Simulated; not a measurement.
# F started in the widest void in zincblende SiC, 65 atoms, charge −1, part 2 of 2

PAW.

**5. HSE06 on the same atoms**

The input, in.yaml:

```yaml
crystal:
  lattice:
    - [8.713706, 0.000000, 0.000000]
    - [0.000000, 8.713706, 0.000000]
    - [0.000000, 0.000000, 8.713706]
  atoms:
    - { symbol: Si, position: [0.996247, 0.997013, 0.998213] }
    - { symbol: Si, position: [0.996735, 0.997501, 0.497037] }
    - { symbol: Si, position: [0.008305, 0.485685, 0.007176] }
    - { symbol: Si, position: [0.996768, 0.496599, 0.497877] }
    - { symbol: Si, position: [0.484920, 0.009070, 0.007176] }
    - { symbol: Si, position: [0.495833, 0.997534, 0.497877] }
    - { symbol: Si, position: [0.496510, 0.497275, 0.997762] }
    - { symbol: Si, position: [0.494876, 0.495641, 0.495820] }
    - { symbol: Si, position: [0.246338, 0.247103, 0.999214] }
    - { symbol: Si, position: [0.246075, 0.246840, 0.499647] }
    - { symbol: Si, position: [0.246488, 0.747120, 0.000181] }
    - { symbol: Si, position: [0.246441, 0.747116, 0.496896] }
    - { symbol: Si, position: [0.746354, 0.247253, 0.000181] }
    - { symbol: Si, position: [0.746351, 0.247206, 0.496896] }
    - { symbol: Si, position: [0.746602, 0.747368, 0.990691] }
    - { symbol: Si, position: [0.745736, 0.746501, 0.497386] }
    - { symbol: Si, position: [0.244085, 0.997044, 0.250681] }
    - { symbol: Si, position: [0.245587, 0.998060, 0.748814] }
    - { symbol: Si, position: [0.248336, 0.497075, 0.250430] }
    - { symbol: Si, position: [0.247250, 0.496262, 0.748655] }
    - { symbol: Si, position: [0.745470, 0.996893, 0.246812] }
    - { symbol: Si, position: [0.740334, 0.000067, 0.751347] }
    - { symbol: Si, position: [0.747198, 0.497360, 0.246576] }
    - { symbol: Si, position: [0.752251, 0.494916, 0.750461] }
    - { symbol: Si, position: [0.996279, 0.244851, 0.250681] }
    - { symbol: Si, position: [0.997295, 0.246353, 0.748814] }
    - { symbol: Si, position: [0.996128, 0.746235, 0.246812] }
    - { symbol: Si, position: [0.999302, 0.741099, 0.751347] }
    - { symbol: Si, position: [0.496310, 0.249101, 0.250430] }
    - { symbol: Si, position: [0.495496, 0.248016, 0.748655] }
    - { symbol: Si, position: [0.496595, 0.747964, 0.246576] }
    - { symbol: Si, position: [0.494151, 0.753016, 0.750461] }
    - { symbol: C, position: [0.121328, 0.122093, 0.124485] }
    - { symbol: C, position: [0.121397, 0.122162, 0.623238] }
    - { symbol: C, position: [0.125703, 0.620853, 0.127633] }
    - { symbol: C, position: [0.123939, 0.621095, 0.621704] }
    - { symbol: C, position: [0.620088, 0.126468, 0.127633] }
    - { symbol: C, position: [0.620329, 0.124705, 0.621704] }
    - { symbol: C, position: [0.622120, 0.622886, 0.120512] }
    - { symbol: C, position: [0.615876, 0.616641, 0.617449] }
    - { symbol: C, position: [0.371864, 0.372629, 0.124317] }
    - { symbol: C, position: [0.371222, 0.371987, 0.622896] }
    - { symbol: C, position: [0.367722, 0.873897, 0.127566] }
    - { symbol: C, position: [0.368947, 0.873870, 0.621884] }
    - { symbol: C, position: [0.873132, 0.368488, 0.127566] }
    - { symbol: C, position: [0.873105, 0.369713, 0.621884] }
    - { symbol: C, position: [0.871039, 0.871804, 0.121384] }
    - { symbol: C, position: [0.874973, 0.875738, 0.620645] }
    - { symbol: C, position: [0.370717, 0.123069, 0.374029] }
    - { symbol: C, position: [0.366890, 0.127196, 0.873663] }
    - { symbol: C, position: [0.372470, 0.622609, 0.372578] }
    - { symbol: C, position: [0.370862, 0.622817, 0.874151] }
    - { symbol: C, position: [0.870945, 0.121084, 0.373074] }
    - { symbol: C, position: [0.871366, 0.123298, 0.874440] }
    - { symbol: C, position: [0.871976, 0.621907, 0.372354] }
    - { symbol: C, position: [0.894579, 0.600987, 0.886068] }
    - { symbol: C, position: [0.122304, 0.371482, 0.374029] }
    - { symbol: C, position: [0.126431, 0.367655, 0.873664] }
    - { symbol: C, position: [0.120318, 0.871710, 0.373074] }
    - { symbol: C, position: [0.122532, 0.872131, 0.874439] }
    - { symbol: C, position: [0.621844, 0.373235, 0.372578] }
    - { symbol: C, position: [0.622052, 0.371628, 0.874151] }
    - { symbol: C, position: [0.621142, 0.872741, 0.372353] }
    - { symbol: C, position: [0.600222, 0.895343, 0.886069] }
    - { symbol: F, position: [0.742823, 0.743588, 0.786442] }
  symmetry: { detect: false }
kpoints:
  mp_grid: { grid: [1, 1, 1], shift: [0.25, 0.25, 0.25] }
hamiltonian:
  xc: hse06
total_charge: -1
scf:
  occupations: { method: fermi_dirac, width: 0.01 }
output:
  forces: true
  eigenvalues: true
  populations: true
  charged_corrections: { epsilon: 9.7 }
  eigenstates: { kpoints: [[0.25, 0.25, 0.25]], e_range: [-6.0, 6.0], localisation: true }
```

Started as:

```console
$ dft run in.yaml --threads 8 --pin off --max-ram 118750MiB --runs-dir r --events-out ev --progress --plain --backend cuda --devices 0,
```

Only the run's report was kept, not its log:

```
                   item             value
            plane waves             13037
               k points                 1
                  bands               197
              electrons               264
         SCF iterations                15
   outer exchange loops                 2
       free energy (eV)       -29199.1969
E at zero smearing (eV)       -29199.1969
      Fermi energy (eV)            10.661
   largest force (eV/Å)  0.289 on atom 65
     monopole term (eV)             0.242
```

Run time: 11 s. Hardware: 1 × NVIDIA GB300 Max-Q with 8 threads of Arm Neoverse-V2, shared host; peak host memory 2.7 GiB.

At the single k point (¼, ¼, ¼) the filled levels end at 9.170 eV and the empty ones begin at 12.152 eV, a spacing of 2.98 eV.

Frontier states and how far they spread:

| level (eV) | spin | filling | atoms sharing it | main element | its share | largest atom |
| --- | --- | --- | --- | --- | --- | --- |
| -0.50 | both | 2.00 | 43.0 | C | 0.73 | – |
| -0.48 | both | 2.00 | 37.7 | C | 0.73 | – |
| -0.22 | both | 2.00 | 18.1 | C | 0.73 | C56 (0.13) |
| 0.00 | both | 2.00 | 13.8 | C | 0.63 | C56 (0.14) |
| 2.98 | both | 0.00 | 61.1 | Si | 0.61 | – |
| 3.09 | both | 0.00 | 60.3 | Si | 0.60 | – |
| 3.14 | both | 0.00 | 60.8 | Si | 0.60 | – |

**6. Outcome**

This closing draws on all 2 parts.

| level | time | top filled to lowest empty (eV) |
| --- | --- | --- |
| PBEsol, relaxation | 12 s (GPU) | 2.28 |
| HSE06 | 11 s (GPU) | 3.36 |
| HSE06, at the band's top | 11 s (GPU) | 2.98 |

| quantity | value |
| --- | --- |
| relaxation | 16 recorded steps, 6.16 eV gained |
| largest shift | 1.89 Å (F65) |
| barrier forwards, backwards | 3.17, 3.17 eV |
| jump | F by 3.06 Å |
| band iterations | 11 |
| top less start by HSE06 | 3.45 eV |

**Reading.** Relaxation gains 6.16 eV, with shifts up to 1.89 Å (F65). The PBEsol barrier is 3.17 eV forwards and 3.17 eV back, about 123 times kT at 300 K, without charge corrections. The cell's size and k points aren't converged for it. The program's check left the order of the top open. On the same two geometries HSE06 gives 3.45 eV. At the same k points, PBEsol gives a spacing 1.08 eV smaller than the 3.36 eV of HSE06. In a defect cell this spacing can involve defect levels, so it need not be the gap.
